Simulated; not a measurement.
# TePd4: from a guess to a relaxed structure

Where does this trial cell of TePd4 go when cell and atoms are let free?

Method: DFT PBE, scalar-relativistic, plane waves, PAW.

2 further runs of the same task are left out: 1 that didn't finish, 1 set aside as unsound or not needed.

### 1 The structure to begin with

The structure is cubic, space group I-43m (No. 217). The conventional cell has a = 6.230 Å, b = 6.230 Å, c = 6.230 Å, α = 90.00°, β = 90.00°, γ = 90.00°. Te (site symmetry -43m) is surrounded by 4 Pd at 1.86 Å. Around Pd (site symmetry 3m) lie 1 Te at 1.86 Å.

As a file:

```xyz
5
Lattice="-3.1149 3.1149 3.1149 3.1149 -3.1149 3.1149 3.1149 3.1149 -3.1149" Properties=species:S:1:pos:R:3 pbc="T T T"
Te    0.0000    0.0000    0.0000
Pd    1.0715    1.0715    1.0715
Pd   -2.0434    2.0434    2.0434
Pd    2.0434    2.0434   -2.0434
Pd    2.0434   -2.0434    2.0434
```

A structure generator made this guess: species swapped into a database cell of SiF4 (I-43m, No. 217), with Te on the Si sites and Pd on the F sites. Lengths come from tabulated atomic sizes and are only a guess.

### 2 The guess as it stands, on a coarse mesh

The input, input.yaml:

```yaml
crystal:
  lattice:
    - [-3.11490107, 3.11490107, 3.11490107]
    - [3.11490107, -3.11490107, 3.11490107]
    - [3.11490107, 3.11490107, -3.11490107]
  atoms:
    - { symbol: Te, position: [0.0, 0.0, 0.0] }
    - { symbol: Pd, position: [0.34400001, 0.34400001, 0.34400001] }
    - { symbol: Pd, position: [0.65599999, 0.0, 0.0] }
    - { symbol: Pd, position: [0.0, 0.0, 0.65599999] }
    - { symbol: Pd, position: [0.0, 0.65599999, 0.0] }
basis:
  ecutwfc: 420
kpoints:
  mp_grid: { grid: [4, 4, 4] }
hamiltonian:
  xc: pbe
scf:
  occupations: { method: gaussian, width: 0.1 }
  lower_state_search: "off"
output:
  forces: true
  stress: true
  eigenvalues: true
```

Started as:

```sh
> dft run input.yaml --threads 1 --pin off --max-ram 2560MiB --backend cpu --events-out ev --progress --plain --runs-dir out
```

The program printed (excerpt; [...] marks lines left out):

```text
Warning: RAYON_NUM_THREADS=1 ignored (pool sized by the plan → 1); use --threads N
[...]
Pseudopotentials: kind: paw
Pseudopotential: Te, paw, valence charge 16, recommended cutoff 420 eV (normal), Te.paw
Pseudopotential: Pd, paw, valence charge 18, recommended cutoff 420 eV (normal), Pd.paw
Functional definition: PBE
[...]
Crystal: 5 atoms, lattice volume = 120.891 Å³
Basis set: ecut = 420 eV, 2347 PW (Γ), exchange–correlation on 80×80×80 points (8 copies of the dense FFT grid, shifted against one another)
Bands: 53, of which v1, the nominal top of the filled ones, is band 44 counted from 1 (43 counted from 0)
Symmetry: 24 space group operations
Space group: I-43m (ITA 217), of the structure as read, at distance tolerance 4.9e-5 Å
k-points: 8 of 64 (time reversal used)
[...]
SCF iter   1: F=—  HF=-34846.025896 eV  |F-HF|=—  |Δ(HF+E_count)|=         —  Δρ=1.32e-2  dr2=1.83e-1  ethr=1.77e-3  ⟨swp⟩=5.9  Hψ=1775  notcnv=0  defer=3
[...]
SCF iter   7: F=-34846.013542 eV  HF=-34846.013542 eV  |F-HF|=4.38e-8  |Δ(HF+E_count)|=   1.38e-7  Δρ=8.58e-6  dr2=7.56e-8  ethr=1.14e-10  ⟨swp⟩=10.1  Hψ=2294  notcnv=0
[...]
SCF converged after 7 iterations
Free energy (F): -34846.013542 eV
[...]
E sigma→0 (E₀):  -34846.002447 eV
Entropy (-TS):   -0.022190 eV (-4.438 meV/atom)
Fermi energy:    11.374369 eV
[...]
--- Forces (eV/Å), atoms counted from 1 ---
  atom   1  Te     0.00000000    -0.00000000     0.00000000
  atom   2  Pd    16.56778365    16.56778365    16.56778365
  atom   3  Pd    16.56778365   -16.56778365   -16.56778365
  atom   4  Pd   -16.56778365   -16.56778365    16.56778365
  atom   5  Pd   -16.56778365    16.56778365   -16.56778365
[...]
--- Stress (GPa, compression-positive) ---
       87.102687      -0.000000      -0.000000
       -0.000000      87.102687       0.000000
       -0.000000      -0.000000      87.102687
  P = ⅓ Tr σ = 87.1027 GPa (871.027 kbar)
--- Band table (eV; the first three rows and the last of 8) ---
[...]
```

Wall time 8.4 s (1 thread of Intel Xeon at 2.50GHz (Skylake/Cascade Lake), shared host); peak memory 0.37 GiB.

Read-out: pressure 87.1 GPa, largest force 28.70 eV/Å, gap on this mesh none (metal). A cheap, loose relaxation comes first.

### 3 A loose first relaxation

input.yaml: that of step 2 with these lines changed.

```diff
@@ -24 +24,6 @@
   eigenvalues: true
+relax:
+  adjacent_minimum: "off"
+  f_tol: 0.04
+  max_steps: 70
+  cell: { stress_tol: 0.4 }
```

Started as:

```sh
> dft run input.yaml --threads 1 --pin off --max-ram 2560MiB --backend cpu --events-out ev --progress --plain --runs-dir out
```

The program printed:

```text
Warning: RAYON_NUM_THREADS=1 ignored (pool sized by the plan → 1); use --threads N
Engine: dft, x86_64-unknown-linux-gnu
[... 4 set-up lines as earlier in the session ...]
  parameter kappa = 0.804
  parameter beta = 0.06672455060314922
  exchange = pbe_x(kappa = kappa, mu = beta*pi^2/3)
  correlation = pbe_c(beta = beta)
Crystal: 5 atoms, lattice volume = 120.891 Å³
Basis set: ecut = 420 eV, 2347 PW (Γ), exchange–correlation on 80×80×80 points (8 copies of the dense FFT grid, shifted against one another)
Bands: 53, of which v1, the nominal top of the filled ones, is band 44 counted from 1 (43 counted from 0)
[... 2 set-up lines as earlier in the session ...]
k-points: 8 of 64 (time reversal used)
Non-local potential: Te, projectors of the file, l = 0: 2, l = 1: 2, l = 2: 2, l = 3: 2
Non-local potential: Pd, projectors of the file, l = 0: 2, l = 1: 2, l = 2: 2, l = 3: 1
PAW form: soft (Blöchl's): semilocal exchange-correlation on the pseudo side does not see the compensation charge
PAW one-centre angular grid: Te, 590 points (default); XC on 64 Gauss nodes
PAW one-centre angular grid: Pd, 590 points (default); XC on 64 Gauss nodes
Initial density: superposition of atomic densities (neutral atoms: chi_scale 0, normalization atom), corrected by the library's trained network
Initial wavefunctions: pseudopotential atomic-orbital guess
Functional: x = pbe(κ = 0.804, μ = 0.2195149727645171), c = pbe(β = 0.06672455060314922)
SCF iter   1: F=—  HF=-34846.025895 eV  |F-HF|=—  |Δ(HF+E_count)|=         —  Δρ=1.32e-2  dr2=1.83e-1  ethr=1.77e-3  ⟨swp⟩=5.9  Hψ=1775  notcnv=0  defer=3
preconditioner: auto → LDOS  [metal: Δε(μ)=0.103 eV  Ē_g=8.648 eV  σ=0.100 eV  W_gap=0.45  n_scr=42 (ndim 8)  ℏωp=22.9 eV  f_vac=0.140  D(μ)=3.82/eV (n_scr^D=18)  β→1.0]
SCF iter   2: F=—  HF=-34846.029919 eV  |F-HF|=—  |Δ(HF+E_count)|=   4.02e-3  Δρ=7.86e-3  dr2=5.87e-2  ethr=2.08e-4  ⟨swp⟩=2.1  Hψ=864  notcnv=0  defer=18
SCF iter   3: F=—  HF=-34846.015405 eV  |F-HF|=—  |Δ(HF+E_count)|=   1.45e-2  Δρ=2.67e-3  dr2=7.77e-3  ethr=6.68e-5  ⟨swp⟩=2.0  Hψ=774  notcnv=0  defer=18
SCF iter   4: F=—  HF=-34846.013609 eV  |F-HF|=—  |Δ(HF+E_count)|=   1.80e-3  Δρ=5.43e-4  dr2=4.73e-4  ethr=8.83e-6  ⟨swp⟩=2.0  Hψ=571  notcnv=0  defer=18
SCF iter   5: F=—  HF=-34846.013537 eV  |F-HF|=—  |Δ(HF+E_count)|=   7.12e-5  Δρ=1.71e-4  dr2=2.88e-5  ethr=5.37e-7  ⟨swp⟩=2.0  Hψ=590  notcnv=0  defer=18
SCF iter   6: F=—  HF=-34846.013542 eV  |F-HF|=—  |Δ(HF+E_count)|=   4.30e-6  Δρ=5.03e-5  dr2=2.95e-6  ethr=3.28e-8  ⟨swp⟩=2.0  Hψ=725  notcnv=0  defer=18
SCF iter   7: F=-34846.013542 eV  HF=-34846.013542 eV  |F-HF|=4.38e-8  |Δ(HF+E_count)|=   1.38e-7  Δρ=8.58e-6  dr2=7.56e-8  ethr=1.14e-10  ⟨swp⟩=10.1  Hψ=2296  notcnv=0
SCF 1 converged in 7 iterations: F = -34846.013542 eV  dr2 = 7.56e-8
relax step   1: F+E_penalty+E_count = -34846.01354177 eV  Δ(F+E_penalty+E_count) = +0.000e0 eV  max|allowed force component| = 1.657e1 eV/Å  Δτ_max = 0.0000 Å  P = +87.103 GPa  Ω = 120.891 Å³  (7 SCF iters, dr2 threshold 1.00e-7 eV, accepted)
Crystal: 5 atoms, lattice volume = 127.354 Å³
Basis set: ecut = 420 eV, 2491 PW (Γ), exchange–correlation on 80×80×80 points (8 copies of the dense FFT grid, shifted against one another)
Initial density: handed on by an earlier stage of this run
Initial wavefunctions: those handed on with the density
iter 1 solved again at ethr=7.23e-4 eV; its pass at ethr=3.10e-3 eV (dr2=6.36e-1 eV) is discarded
SCF iter   1: F=—  HF=-34862.604666 eV  |F-HF|=—  |Δ(HF+E_count)|=         —  Δρ=3.81e-2  dr2=6.39e-1  ethr=7.23e-4  ⟨swp⟩=1.1  Hψ=2211  notcnv=0
preconditioner: auto → LDOS  [metal: Δε(μ)=0.022 eV  Ē_g=7.667 eV  σ=0.100 eV  W_gap=0.12  n_scr=42 (ndim 8)  ℏωp=22.3 eV  f_vac=0.114  D(μ)=6.28/eV (n_scr^D=54)  β→1.0]
SCF iter   2: F=—  HF=-34862.508853 eV  |F-HF|=—  |Δ(HF+E_count)|=   9.58e-2  Δρ=1.55e-2  dr2=1.55e-1  ethr=7.23e-4  ⟨swp⟩=2.9  Hψ=845  notcnv=0
SCF iter   3: F=—  HF=-34862.457368 eV  |F-HF|=—  |Δ(HF+E_count)|=   5.15e-2  Δρ=3.98e-3  dr2=2.11e-2  ethr=1.76e-4  ⟨swp⟩=2.0  Hψ=856  notcnv=0  defer=19
SCF iter   4: F=—  HF=-34862.453232 eV  |F-HF|=—  |Δ(HF+E_count)|=   4.14e-3  Δρ=9.46e-4  dr2=2.49e-3  ethr=2.40e-5  ⟨swp⟩=2.0  Hψ=557  notcnv=0  defer=19
SCF iter   5: F=—  HF=-34862.452684 eV  |F-HF|=—  |Δ(HF+E_count)|=   5.48e-4  Δρ=5.27e-4  dr2=3.81e-4  ethr=2.83e-6  ⟨swp⟩=2.0  Hψ=597  notcnv=0  defer=19
SCF iter   6: F=—  HF=-34862.452624 eV  |F-HF|=—  |Δ(HF+E_count)|=   6.02e-5  Δρ=1.16e-4  dr2=3.10e-5  ethr=4.33e-7  ⟨swp⟩=2.0  Hψ=610  notcnv=0  defer=19
SCF iter   7: F=—  HF=-34862.452618 eV  |F-HF|=—  |Δ(HF+E_count)|=   5.77e-6  Δρ=3.74e-5  dr2=1.37e-6  ethr=3.53e-8  ⟨swp⟩=2.1  Hψ=592  notcnv=0  defer=19
SCF iter   8: F=-34862.452618 eV  HF=-34862.452618 eV  |F-HF|=7.62e-8  |Δ(HF+E_count)|=   7.62e-8  Δρ=7.65e-6  dr2=3.74e-8  ethr=5.68e-10  ⟨swp⟩=10.0  Hψ=1986  notcnv=0
SCF 2 converged in 8 iterations: F = -34862.452618 eV  dr2 = 3.74e-8
relax step   2: F+E_penalty+E_count = -34862.45261804 eV  Δ(F+E_penalty+E_count) = -1.644e1 eV  max|allowed force component| = 5.977e0 eV/Å  Δτ_max = 0.1950 Å  P = +27.010 GPa  Ω = 127.354 Å³  energy of the carried Pulay correction = -4.502e-3 eV  (8 SCF iters, dr2 threshold 5.00e-7 eV, accepted)
Crystal: 5 atoms, lattice volume = 113.775 Å³
Basis set: ecut = 420 eV, 2243 PW (Γ), exchange–correlation on 80×80×80 points (8 copies of the dense FFT grid, shifted against one another)
iter 1 solved again at ethr=3.92e-4 eV; its pass at ethr=3.10e-3 eV (dr2=3.45e-1 eV) is discarded
SCF iter   1: F=—  HF=-34867.021969 eV  |F-HF|=—  |Δ(HF+E_count)|=         —  Δρ=3.17e-2  dr2=3.46e-1  ethr=3.92e-4  ⟨swp⟩=1.4  Hψ=2193  notcnv=0
preconditioner: auto → LDOS  [insulator: Δε(μ)=0.238 eV  Ē_g=7.785 eV  σ=0.100 eV  W_gap=0.90  n_scr=42 (ndim 8)  ℏωp=23.6 eV  f_vac=0.081  D(μ)=2.23/eV (n_scr^D=12)  ε∞_Penn≈10.2  β→1.0]
SCF iter   2: F=—  HF=-34866.944326 eV  |F-HF|=—  |Δ(HF+E_count)|=   7.76e-2  Δρ=6.89e-3  dr2=3.81e-2  ethr=3.92e-4  ⟨swp⟩=2.1  Hψ=816  notcnv=0
SCF iter   3: F=—  HF=-34866.931142 eV  |F-HF|=—  |Δ(HF+E_count)|=   1.32e-2  Δρ=1.92e-3  dr2=3.56e-3  ethr=4.33e-5  ⟨swp⟩=2.5  Hψ=700  notcnv=0
SCF iter   4: F=—  HF=-34866.929963 eV  |F-HF|=—  |Δ(HF+E_count)|=   1.18e-3  Δρ=4.48e-4  dr2=1.26e-4  ethr=4.05e-6  ⟨swp⟩=2.0  Hψ=743  notcnv=0
SCF iter   5: F=—  HF=-34866.929915 eV  |F-HF|=—  |Δ(HF+E_count)|=   4.76e-5  Δρ=1.11e-4  dr2=1.36e-5  ethr=1.44e-7  ⟨swp⟩=2.6  Hψ=722  notcnv=0
SCF iter   6: F=—  HF=-34866.929914 eV  |F-HF|=—  |Δ(HF+E_count)|=   1.41e-6  Δρ=2.97e-5  dr2=5.25e-7  ethr=1.55e-8  ⟨swp⟩=2.1  Hψ=621  notcnv=0
SCF iter   7: F=-34866.929915 eV  HF=-34866.929915 eV  |F-HF|=2.19e-9  |Δ(HF+E_count)|=   6.46e-7  Δρ=7.22e-6  dr2=6.42e-8  ethr=5.68e-10  ⟨swp⟩=6.6  Hψ=1666  notcnv=0
SCF 3 converged in 7 iterations: F = -34866.929915 eV  dr2 = 6.42e-8
relax step   3: F+E_penalty+E_count = -34866.92991463 eV  Δ(F+E_penalty+E_count) = -4.477e0 eV  max|allowed force component| = 3.452e0 eV/Å  Δτ_max = 0.1941 Å  P = +15.129 GPa  Ω = 113.775 Å³  energy of the carried Pulay correction = +5.243e-3 eV  (7 SCF iters, dr2 threshold 5.00e-7 eV, accepted)
[... 13 lines left out ...]
relax step   4: F+E_penalty+E_count = -34869.74473997 eV  Δ(F+E_penalty+E_count) = -2.815e0 eV  max|allowed force component| = 1.355e0 eV/Å  Δτ_max = 0.2000 Å  P = +2.906 GPa  Ω = 109.144 Å³  energy of the carried Pulay correction = +8.831e-3 eV  (8 SCF iters, dr2 threshold 5.00e-7 eV, accepted)
[... 12 lines left out ...]
relax step   5: F+E_penalty+E_count = -34870.73770316 eV  Δ(F+E_penalty+E_count) = -9.930e-1 eV  max|allowed force component| = 2.801e-1 eV/Å  Δτ_max = 0.2000 Å  P = +1.834 GPa  Ω = 102.748 Å³  energy of the carried Pulay correction = +1.403e-2 eV  (7 SCF iters, dr2 threshold 5.00e-7 eV, accepted)
[... 12 lines left out ...]
relax step   6: F+E_penalty+E_count = -34870.78998521 eV  Δ(F+E_penalty+E_count) = -5.228e-2 eV  max|allowed force component| = 1.124e-3 eV/Å  Δτ_max = 0.0523 Å  P = -0.563 GPa  Ω = 104.911 Å³  energy of the carried Pulay correction = +1.224e-2 eV  (7 SCF iters, dr2 threshold 5.00e-7 eV, accepted)
[... 11 lines left out ...]
relax step   7: F+E_penalty+E_count = -34870.79162169 eV  Δ(F+E_penalty+E_count) = -1.636e-3 eV  max|allowed force component| = 3.552e-5 eV/Å  Δτ_max = 0.0002 Å  P = +0.040 GPa  Ω = 104.248 Å³  energy of the carried Pulay correction = +1.278e-2 eV  (6 SCF iters, dr2 threshold 5.00e-7 eV, accepted)
Basis set: ecut = 420 eV, 2093 PW (Γ), exchange–correlation on 72×72×72 points (8 copies of the dense FFT grid, shifted against one another)
Initial wavefunctions: pseudopotential atomic-orbital guess (no wavefunctions were taken with the density)
iter 1 solved again at ethr=1.90e-7 eV; its pass at ethr=3.10e-3 eV (dr2=1.67e-4 eV) is discarded
SCF iter   1: F=—  HF=-34870.785300 eV  |F-HF|=—  |Δ(HF+E_count)|=         —  Δρ=3.70e-4  dr2=2.31e-5  ethr=1.90e-7  ⟨swp⟩=3.0  Hψ=2702  notcnv=0
preconditioner: auto → LDOS  [metal: Δε(μ)=0.034 eV  Ē_g=7.854 eV  σ=0.100 eV  W_gap=0.19  n_scr=42 (ndim 8)  ℏωp=24.7 eV  f_vac=0.045  D(μ)=6.90/eV (n_scr^D=78)  β→1.0]
SCF iter   2: F=—  HF=-34870.785337 eV  |F-HF|=—  |Δ(HF+E_count)|=   3.76e-5  Δρ=1.73e-4  dr2=2.29e-5  ethr=2.63e-8  ⟨swp⟩=2.0  Hψ=776  notcnv=0
SCF iter   3: F=—  HF=-34870.785323 eV  |F-HF|=—  |Δ(HF+E_count)|=   1.45e-5  Δρ=4.90e-5  dr2=1.71e-6  ethr=2.61e-8  ⟨swp⟩=2.0  Hψ=744  notcnv=0
SCF iter   4: F=—  HF=-34870.785316 eV  |F-HF|=—  |Δ(HF+E_count)|=   7.25e-6  Δρ=7.80e-6  dr2=7.14e-8  ethr=1.94e-9  ⟨swp⟩=2.8  Hψ=749  notcnv=0
SCF iter   5: F=—  HF=-34870.785316 eV  |F-HF|=—  |Δ(HF+E_count)|=   7.36e-9  Δρ=2.07e-6  dr2=5.92e-9  ethr=8.12e-11  ⟨swp⟩=2.1  Hψ=627  notcnv=0
SCF iter   6: F=-34870.785316 eV  HF=-34870.785316 eV  |F-HF|=1.67e-10  |Δ(HF+E_count)|=   1.38e-9  Δρ=4.37e-7  dr2=2.06e-10  ethr=3.64e-12  ⟨swp⟩=6.1  Hψ=1526  notcnv=0
SCF 8 converged in 6 iterations: F = -34870.785316 eV  dr2 = 2.06e-10
relax step   8: F+E_penalty+E_count = -34870.78531569 eV  Δ(F+E_penalty+E_count) = +6.306e-3 eV  max|allowed force component| = 3.603e-5 eV/Å  Δτ_max = 0.0000 Å  P = -0.020 GPa  Ω = 104.248 Å³  stress off target by 2.01e-2 GPa  SCF on the basis re-selected at this cell (its energy is not comparable with the rows above)  (6 SCF iters)
basis re-selected at this cell: Δ(F+E_penalty+E_count) = +6.306e-3 eV, ΔP = -0.060 GPa vs the last step (what re-selecting the basis moved, of the pressure what is left beyond the Pulay correction that the steps carried, after the strain that the cell walked since its last selection, with what the two solves' SCF thresholds leave and, on support functions, any second-order correction that the steps lacked; it is no measure of the basis error at this ecutwfc). The dense FFT grid was sized anew with the basis: this SCF ran on 36×36×36 points, the steps before it on 40×40×40, so part of this shift can come from that change (see relax.cell in the input reference). This SCF's stress stands 2.01e-2 GPa from its target on what of the cell is left free (relax.cell.stress_tol is 4.00e-1 GPa) and its largest allowed force component is 3.60e-5 eV/Å (relax.f_tol is 4.00e-2 eV/Å): within both
SCF converged after 6 iterations
Free energy (F): -34870.785316 eV
Harris-Foulkes:  -34870.785316 eV  (|F-HF|=1.67e-10)
Internal energy: -34870.750824 eV  (E = F + TS)
E sigma→0 (E₀):  -34870.768070 eV
Entropy (-TS):   -0.034491 eV (-6.898 meV/atom)
Fermi energy:    13.236505 eV
--- Per-component energies (eV) ---
  E_band       = -1195.656604
  E_kinetic    = 2241.658972
  E_local      = -10708.948098  (includes V_loc(G=0)·N_el)
  E_nonlocal   = 564.743220
  E_hartree    = 4681.309700
  E_xc         = -796.585203
  E_vxc        = -947.372410  (∫ρ·V_xc dr)
  E_paw        = -19670.481428  (= ΣΔE_a)
  E_vpaw       = -1708.358319  (= ΣTr[D̂ρ^β])
  E_aug_tail   = 0.000635  (compensation charges beyond the density's cutoff)
  E_ewald      = -11182.448622
  E_smearing   = -0.034491  (= −TS)
  E_closure    = -0.000000  (closes the sum)
  Σ components = -34870.785316   (vs F -34870.785316, Δ=0.00e0)
--- Forces (eV/Å), atoms counted from 1 ---
  atom   1  Te     0.00000000    -0.00000000    -0.00000000
  atom   2  Pd     0.00003603     0.00003603     0.00003603
  atom   3  Pd     0.00003603    -0.00003603    -0.00003603
  atom   4  Pd    -0.00003603    -0.00003603     0.00003603
  atom   5  Pd    -0.00003603     0.00003603    -0.00003603
  max |Σ_I F_I| component: 2.03e-20 eV/Å
--- Stress (GPa, compression-positive) ---
       -0.020105      -0.000000      -0.000000
       -0.000000      -0.020105      -0.000000
       -0.000000       0.000000      -0.020105
  P = ⅓ Tr σ = -0.0201 GPa (-0.201 kbar)
--- Band table (eV; the first three rows and the last of 8) ---
  k-point 0: bands = ["-70.4021", "-70.3889", "-70.3889", "-70.3889", "-36.5272", "-36.5272", "-36.5272", "-36.4428", "-36.0293", "-36.0293", "-36.0293", "-35.9678", "-35.9678", "-35.9678", "-35.9268", "-35.9268", "-24.5053", "-24.5053", "-24.5053", "-24.4698", "-24.4698", "-0.0864", "9.3842", "9.3842", "9.4956", "9.9032", "9.9032", "9.9032", "10.0445", "10.0445", "10.0445", "10.2663", "10.2663", "11.2219", "11.2219", "11.2219", "11.8731", "11.8731", "11.8731", "12.4803", "12.4803", "12.4803", "13.1255", "13.1255", "13.1255", "15.2676", "17.4745", "17.4745", "17.4745", "19.0967", "19.0967", "19.0967", "22.2868"]
  k-point 1: bands = ["-70.4002", "-70.3908", "-70.3889", "-70.3889", "-36.5279", "-36.5260", "-36.5152", "-36.4554", "-36.0234", "-36.0231", "-36.0142", "-35.9757", "-35.9753", "-35.9621", "-35.9417", "-35.9331", "-24.5051", "-24.5019", "-24.4986", "-24.4694", "-24.4694", "0.1835", "7.8436", "8.3769", "8.9113", "9.6375", "9.9124", "10.3261", "10.3484", "10.4562", "10.5128", "10.5433", "10.7920", "11.1821", "11.6308", "11.7037", "11.8782", "11.8879", "12.1970", "12.2631", "12.3403", "12.3978", "12.6283", "12.7557", "13.4234", "15.3088", "16.5325", "16.8342", "17.9830", "19.5982", "20.3664", "21.4961", "21.6954"]
  k-point 2: bands = ["-70.3955", "-70.3955", "-70.3889", "-70.3889", "-36.5287", "-36.5248", "-36.4869", "-36.4843", "-36.0145", "-36.0139", "-35.9867", "-35.9859", "-35.9783", "-35.9774", "-35.9481", "-35.9478", "-24.5049", "-24.4985", "-24.4919", "-24.4691", "-24.4691", "0.5014", "6.7344", "7.7221", "8.6491", "9.9235", "10.2483", "10.5718", "10.6457", "10.8911", "10.8973", "11.0936", "11.1009", "11.1533", "11.3411", "11.5586", "11.6369", "11.7186", "11.7686", "11.9427", "12.2200", "12.2597", "12.3131", "12.7087", "14.1201", "14.1682", "16.1685", "18.6751", "19.2413", "19.4197", "20.3231", "21.7360", "22.2048"]
  k-point 7: bands = ["-70.3955", "-70.3955", "-70.3955", "-70.3824", "-36.5694", "-36.4896", "-36.4896", "-36.4896", "-36.0389", "-36.0389", "-35.9881", "-35.9881", "-35.9881", "-35.9342", "-35.9342", "-35.9342", "-24.4916", "-24.4916", "-24.4916", "-24.4684", "-24.4684", "1.1456", "6.5207", "6.5207", "6.5207", "9.9731", "9.9731", "9.9731", "10.5451", "10.5451", "10.5451", "11.1624", "11.1624", "11.1624", "11.6892", "11.8069", "11.8069", "11.8069", "12.5988", "12.5988", "13.2208", "13.2208", "13.5916", "13.5916", "14.5079", "14.5079", "14.5079", "19.3329", "19.3329", "19.3329", "20.2276", "21.2234", "21.2234"]
--- Relaxed structure (7 steps of the walk, 7 accepted, 1 SCFs on fresh bases) ---
  F+E_penalty+E_count = -34870.78531569 eV   max|allowed force component| = 3.603e-5 eV/Å   (the final SCF, on the basis selected at the relaxed cell)
  cell:  # Å, volume = 104.2481 Å³
    - [-2.964849783658488, 2.964849783658488, 2.964849783658488]
    - [2.964849783658488, -2.964849783658488, 2.964849783658488]
    - [2.964849783658488, 2.964849783658488, -2.964849783658488]
  atoms:
    - { symbol: Te, position: [-1.333106325787573e-18, 2.6105215256948664e-21, -4.008890889623596e-18] }
    - { symbol: Pd, position: [0.4999986455537934, 0.4999986455537934, 0.4999986455537934] }
    - { symbol: Pd, position: [0.5000013544462066, 0.0, 0.0] }
    - { symbol: Pd, position: [0.0, 0.0, 0.5000013544462066] }
    - { symbol: Pd, position: [0.0, 0.5000013544462066, 0.0] }
```

Run time: 69 s. Hardware: 1 thread of Intel Xeon at 2.50GHz (Skylake/Cascade Lake), shared host; peak memory 0.4 GiB.

Step by step:

| step | E - E(step 1) (eV/cell) | largest force component (eV/Å) | pressure (GPa) | volume (Å³) |
| --- | --- | --- | --- | --- |
| 1 | 0.0000 | 16.5678 | 87.10 | 120.89 |
| 2 | -16.4391 | 5.9775 | 27.01 | 127.35 |
| 3 | -20.9164 | 3.4518 | 15.13 | 113.78 |
| 4 | -23.7312 | 1.3547 | 2.91 | 109.14 |
| 5 | -24.7242 | 0.2801 | 1.83 | 102.75 |
| 6 | -24.7764 | 0.0011 | -0.56 | 104.91 |
| 7 | -24.7781 | 0.0000 | 0.04 | 104.25 |
| 8 | -24.7718 | 0.0000 | -0.02 | 104.25 |

Step 1 is the start. Step 8 repeats the geometry before it on a plane-wave basis chosen anew for that cell, so its energy need not be comparable with the rows above.

Lengths and angles in the start's conventional setting:

|  | before | after | change |
| --- | --- | --- | --- |
| a (Å) | 6.230 | 5.930 | -4.8 % |
| b (Å) | 6.230 | 5.930 | -4.8 % |
| c (Å) | 6.230 | 5.930 | -4.8 % |
| volume (Å³/atom) | 24.18 | 20.85 | -13.8 % |
| shortest distance (Å) | 1.856 | 2.568 | +38.3 % |
| space group (0.01 Å) | I-43m | Im-3m | changed |

[end of part 1 of 2]
